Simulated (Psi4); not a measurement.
# BLYP/6-31G(d) (spherical functions) run of CH6AlNO (SMILES [CH3][Al]([NH2])[OH]), part 2 of 2

Psi4 1.11. Earlier steps stand in the parts before.

## Step 3: The distorted shape

job.inp reads:

```
memory 2200 mb

molecule {
  0 1
  C     -1.81245711     1.67317674     1.36889682
  Al     1.24209619    -0.35109789     1.22905708
  N      1.50174456    -3.26429968     2.85554436
  O      3.70951160     0.75117936    -0.51043581
  H     -3.07609619     2.41299129    -2.05091976
  H     -1.45038559     3.49525067     2.27558741
  H     -3.32745055     0.74002998     2.41693893
  H      0.10844949    -4.01527684     3.91190126
  H      3.02070642    -4.40871782     2.87954388
  H      5.29518079    -0.08937082    -0.69128260
  units bohr
  symmetry c1
}

set basis 6-31G*
set puream true
set e_convergence 1e-09
set d_convergence 1e-08
set scf_type pk
set dft_radial_points 99
set dft_spherical_points 590

e_tot, wfn = gradient("blyp", return_wfn=True)
```

Launch:

```bash
$ psi4 job.inp job.out -n 1
```

job.out:

```text
Psi4 1.11 release

gradient() will perform analytic gradient computation.

   => Loading Basis Set <=

    Name: 6-31G*
    Role: ORBITAL
    Keyword: BASIS

         ---------------------------------------------------------
                                   SCF
                              RKS Reference
                        1 Threads,   2098 MiB Core
         ---------------------------------------------------------

  ==> Geometry <==

    Molecular point group: c1
    Full point group: C1

    Geometry (in Bohr), charge = 0, multiplicity = 1:

       Center              X                  Y                   Z               Mass
    ------------   -----------------  -----------------  -----------------  -----------------
         C           -3.048039713639     2.005991360534     0.166377235837    12.000000000000
         AL           0.006513586361    -0.018283269466     0.026537495837    26.981538530000
         N            0.266161956361    -2.931485059466     1.653024775837    14.003074004430
         O            2.473928996361     1.083993980534    -1.712955394163    15.994914619570
         H           -4.311678793639     2.745805910534    -3.253439344163     1.007825032230
         H           -2.685968193639     3.828065290534     1.073067825837     1.007825032230
         H           -4.563033153639     1.072844600534     1.214419345837     1.007825032230
         H           -1.127133113639    -3.682462219466     2.709381675837     1.007825032230
         H            1.785123816361    -4.075903199466     1.677024295837     1.007825032230
         H            4.059598186361     0.243443800534    -1.893802184163     1.007825032230

  Running in c1 symmetry.

  Rotational constants: A =      0.20243  B =      0.17392  C =      0.09683 [cm^-1]
  Rotational constants: A =   6068.73595  B =   5213.87466  C =   2903.03169 [MHz]
  Nuclear repulsion =  155.451656596889308

  Charge       = 0
  Multiplicity = 1
  Electrons    = 40
  Nalpha       = 20
  Nbeta        = 20

  ==> Algorithm <==

  SCF Algorithm Type is PK.
  DIIS enabled.
  MOM disabled.
  Fractional occupation disabled.
  Guess Type is SAD.
  Energy threshold   = 1.00e-09
  Density threshold  = 1.00e-08
  Integral threshold = 1.00e-12

  ==> Primary Basis <==

  Basis Set: 6-31G*
    Blend: 6-31G*
    Number of shells: 38
    Number of basis functions: 72
    Number of Cartesian functions: 76
    Spherical Harmonics?: true
    Max angular momentum: 2

  ==> DFT Potential <==

   => LibXC <=

    Version 7.1.2

   => Composite Functional: BLYP <=

    BLYP GGA Exchange-Correlation Functional

    Deriv               =              1
    GGA                 =           TRUE
    Meta                =          FALSE

    Exchange Hybrid     =          FALSE
    MP2 Hybrid          =          FALSE

   => Exchange Functionals <=

    1.0000     XC_GGA_X_B88

   => Correlation Functionals <=

    1.0000     XC_GGA_C_LYP

   => LibXC Density Thresholds  <==

    XC_GGA_C_LYP:  1.00E-14
    XC_GGA_X_B88:  1.00E-15

   => Molecular Quadrature <=

    Radial Scheme          =       TREUTLER
    Pruning Scheme         =           NONE
    Nuclear Scheme         =       TREUTLER

    Blocking Scheme        =         OCTREE
    BS radius alpha        =              1
    Pruning alpha          =              1
    Radial Points          =             99
    Spherical Points       =            590
    Total Points           =         557194
    Total Blocks           =           3925
    Max Points             =            256
    Max Functions          =             71
    Weights Tolerance      =       1.00E-15

  ==> Integral Setup <==

  Using in-core PK algorithm.
   Calculation information:
      Number of atoms:                  10
      Number of AO shells:              38
      Number of primitives:             96
      Number of atomic orbitals:        76
      Number of basis functions:        72

      Integral cutoff                 1.00e-12
      Number of threads:                 1

  Performing in-core PK
  Using 6909012 doubles for integral storage.
  We computed 246278 shell quartets total.
  Whereas there are 274911 unique shell quartets.

  ==> DiskJK: Disk-Based J/K Matrices <==

    J tasked:                  Yes
    K tasked:                   No
    wK tasked:                  No
    Memory [MiB]:              675
    Schwarz Cutoff:          1E-12

  Cached 100.0% of DFT collocation blocks in 0.877 [GiB].

  Minimum eigenvalue in the overlap matrix is 2.1867426600E-02.
  Reciprocal condition number of the overlap matrix is 4.9885595999E-03.
    Using symmetric orthogonalization.

  ==> Pre-Iterations <==

  SCF Guess: Superposition of Atomic Densities via on-the-fly atomic UHF (no occupation information).

   -------------------------
    Irrep   Nso     Nmo
   -------------------------
     A         72      72
   -------------------------
    Total      72      72
   -------------------------

  ==> Iterations <==

                        Total Energy        Delta E     RMS |[F,P]|

   @RKS iter SAD:  -413.13446435018949   -4.13134e+02   0.00000e+00
   @RKS iter   1:  -412.90042652953338    2.34038e-01   2.07337e-02 ADIIS/DIIS
   @RKS iter   2:  -410.21576438757324    2.68466e+00   3.36827e-02 ADIIS/DIIS
   @RKS iter   3:  -413.93634709252120   -3.72058e+00   4.41097e-03 ADIIS/DIIS
   @RKS iter   4:  -413.79550241818970    1.40845e-01   7.48227e-03 ADIIS/DIIS
   @RKS iter   5:  -414.00644677573808   -2.10944e-01   5.14537e-04 ADIIS/DIIS
   @RKS iter   6:  -414.00715289318737   -7.06117e-04   1.98841e-04 ADIIS/DIIS
   @RKS iter   7:  -414.00732037211696   -1.67479e-04   1.12326e-04 ADIIS/DIIS
   @RKS iter   8:  -414.00735959204013   -3.92199e-05   4.55445e-05 DIIS
   @RKS iter   9:  -414.00736820023928   -8.60820e-06   7.61674e-06 DIIS
   @RKS iter  10:  -414.00736834093146   -1.40692e-07   2.81325e-06 DIIS
   @RKS iter  11:  -414.00736837890889   -3.79774e-08   6.49737e-07 DIIS
   @RKS iter  12:  -414.00736838094127   -2.03238e-09   1.34787e-07 DIIS
   @RKS iter  13:  -414.00736838102728   -8.60041e-11   2.01608e-08 DIIS
   @RKS iter  14:  -414.00736838102904   -1.76215e-12   1.36298e-09 DIIS
  Energy and wave function converged.

  ==> Post-Iterations <==

   Electrons on quadrature grid:
      Ntotal   =   39.9999999630 ; deviation = -3.705e-08

    Orbital Energies [Eh]
    ---------------------

    Doubly Occupied:

       1A    -55.416280     2A    -18.757939     3A    -13.984645
       4A     -9.929594     5A     -3.906365     6A     -2.520254
       7A     -2.515184     8A     -2.513278     9A     -0.859003
      10A     -0.736829    11A     -0.580595    12A     -0.427085
      13A     -0.419318    14A     -0.359454    15A     -0.343984
      16A     -0.270101    17A     -0.255274    18A     -0.247235
      19A     -0.229430    20A     -0.199009

    Virtual:

      21A     -0.084322    22A     -0.007188    23A      0.021289
      24A      0.048176    25A      0.067996    26A      0.111957
      27A      0.123160    28A      0.141531    29A      0.153209
      30A      0.178752    31A      0.203216    32A      0.233505
      33A      0.319416    34A      0.349505    35A      0.461487
      36A      0.508475    37A      0.523739    38A      0.635644
      39A      0.655939    40A      0.672033    41A      0.694990
      42A      0.721340    43A      0.744886    44A      0.815769
      45A      0.828362    46A      0.831603    47A      0.860681
      48A      0.886074    49A      0.916052    50A      0.940456
      51A      0.945262    52A      0.947316    53A      0.986048
      54A      1.127008    55A      1.168632    56A      1.245913
      57A      1.463117    58A      1.630194    59A      1.684188
      60A      1.710835    61A      1.721710    62A      1.830733
      63A      1.842309    64A      1.884561    65A      1.930921
      66A      2.064343    67A      2.130100    68A      2.182207
      69A      2.258614    70A      2.340996    71A      2.452958
      72A      2.500137

    Final Occupation by Irrep:
              A
    DOCC [    20 ]
    NA   [    20 ]
    NB   [    20 ]

  @RKS Final Energy:  -414.00736838102904

   => Energetics <=

    Nuclear Repulsion Energy =            155.4516565968893076
    One-Electron Energy =                -880.0505317700194610
    Two-Electron Energy =                 352.3408134977271402
    DFT Exchange-Correlation Energy =     -41.7493067056259761
    Empirical Dispersion Energy =           0.0000000000000000
    VV10 Nonlocal Energy =                  0.0000000000000000
    Total Energy =                       -414.0073683810290390

Computation Completed

Properties will be evaluated at   0.000000,   0.000000,   0.000000 [a0]

Properties computed using the SCF density matrix

 Multipole Moments:

 ------------------------------------------------------------------------------------
     Multipole            Electronic (a.u.)      Nuclear  (a.u.)        Total (a.u.)
 ------------------------------------------------------------------------------------

 L = 1.  Multiply by 2.5417464519 to convert [e a0] to [Debye]
 Dipole X            :          3.7300937           -3.3920872            0.3380065
 Dipole Y            :         -0.8958804            0.0816163           -0.8142641
 Dipole Z            :         -0.0297270            0.7374328            0.7077057
 Magnitude           :                                                    1.1305405

 ------------------------------------------------------------------------------------

	total time  =         18 seconds =       0.30 minutes

         ------------------------------------------------------------
                                   SCF GRAD
         ------------------------------------------------------------

  ==> Geometry <==

    Molecular point group: c1
    Full point group: C1

    Geometry (in Bohr), charge = 0, multiplicity = 1:

       Center              X                  Y                   Z               Mass
    ------------   -----------------  -----------------  -----------------  -----------------
         C           -3.048039713639     2.005991360534     0.166377235837    12.000000000000
         AL           0.006513586361    -0.018283269466     0.026537495837    26.981538530000
         N            0.266161956361    -2.931485059466     1.653024775837    14.003074004430
         O            2.473928996361     1.083993980534    -1.712955394163    15.994914619570
         H           -4.311678793639     2.745805910534    -3.253439344163     1.007825032230
         H           -2.685968193639     3.828065290534     1.073067825837     1.007825032230
         H           -4.563033153639     1.072844600534     1.214419345837     1.007825032230
         H           -1.127133113639    -3.682462219466     2.709381675837     1.007825032230
         H            1.785123816361    -4.075903199466     1.677024295837     1.007825032230
         H            4.059598186361     0.243443800534    -1.893802184163     1.007825032230

  Nuclear repulsion =  155.451656596889308

  ==> Basis Set <==

  Basis Set: 6-31G*
    Blend: 6-31G*
    Number of shells: 38
    Number of basis functions: 72
    Number of Cartesian functions: 76
    Spherical Harmonics?: true
    Max angular momentum: 2

  ==> DirectJKGrad: Integral-Direct SCF Gradients <==

    Gradient:                    1
    J tasked:                  Yes
    K tasked:                   No
    wK tasked:                  No
    Integrals threads:           1
    Schwarz Cutoff:          1E-12

  ==> DFT Potential <==

   => LibXC <=

    Version 7.1.2

   => Composite Functional: BLYP <=

    BLYP GGA Exchange-Correlation Functional

    Deriv               =              1
    GGA                 =           TRUE
    Meta                =          FALSE

    Exchange Hybrid     =          FALSE
    MP2 Hybrid          =          FALSE

   => Exchange Functionals <=

    1.0000     XC_GGA_X_B88

   => Correlation Functionals <=

    1.0000     XC_GGA_C_LYP

   => LibXC Density Thresholds  <==

    XC_GGA_C_LYP:  1.00E-14
    XC_GGA_X_B88:  1.00E-15

   => Molecular Quadrature <=

    Radial Scheme          =       TREUTLER
    Pruning Scheme         =           NONE
    Nuclear Scheme         =       TREUTLER

    Blocking Scheme        =         OCTREE
    BS radius alpha        =              1
    Pruning alpha          =              1
    Radial Points          =             99
    Spherical Points       =            590
    Total Points           =         557194
    Total Blocks           =           3925
    Max Points             =            256
    Max Functions          =             71
    Weights Tolerance      =       1.00E-15

  -Total Gradient:
     Atom            X                  Y                   Z
    ------   -----------------  -----------------  -----------------
       1        0.009333305874    -0.005315088014     0.036328787685
       2        0.005917996874    -0.001643907755     0.009412696765
       3        0.002448087313    -0.000751312857    -0.000586414396
       4        0.003556716368    -0.014925895704     0.006469206151
       5       -0.021635936155     0.012878641883    -0.061974838070
       6        0.005219715578    -0.010527916993     0.008721111612
       7        0.012308717922    -0.000307469877     0.007416976277
       8        0.008709968101     0.005302688962    -0.006720036624
       9       -0.009969882308     0.006830461157    -0.000459467304
      10       -0.015890273890     0.008459136057     0.001406953175

	total time  =          6 seconds =       0.10 minutes

    Psi4 run time: 0:00:24.13
```

It took 26 s on 1 thread of Intel Xeon Platinum 8259CL at 2.50GHz (Skylake/Cascade Lake), shared host; peak memory 1.2 GiB.

## Step 4: Outcome

The summary covers parts 1 to 2.

At BLYP/6-31G* (spherical functions):

```
                                                         quantity          value
                                        first shape: total energy  -414.12129 Eh
                                       first shape: dipole moment         2.02 D
                                         first shape: HOMO energy       -5.25 eV
                                         first shape: LUMO energy       -0.19 eV
                                       first shape: HOMO–LUMO gap        5.06 eV
                            first shape: largest force on an atom     0.935 eV/Å
                                    distorted shape: total energy  -414.00737 Eh
                                   distorted shape: dipole moment         2.87 D
                                     distorted shape: HOMO energy       -5.42 eV
                                     distorted shape: LUMO energy       -2.29 eV
                                   distorted shape: HOMO–LUMO gap        3.12 eV
                        distorted shape: largest force on an atom     3.440 eV/Å
energy change with the C1–H5 bond stretched from 1.094 to 1.969 Å       3.100 eV
```

What this shows: With the C1–H5 bond stretched from 1.094 to 1.969 Å the energy rises by 3.10 eV (299 kJ/mol). The first shape isn't relaxed at this level, so the change isn't measured from a minimum. The largest force (first shape) is 0.94 eV/Å: the shape isn't a stationary point for this species at this level.
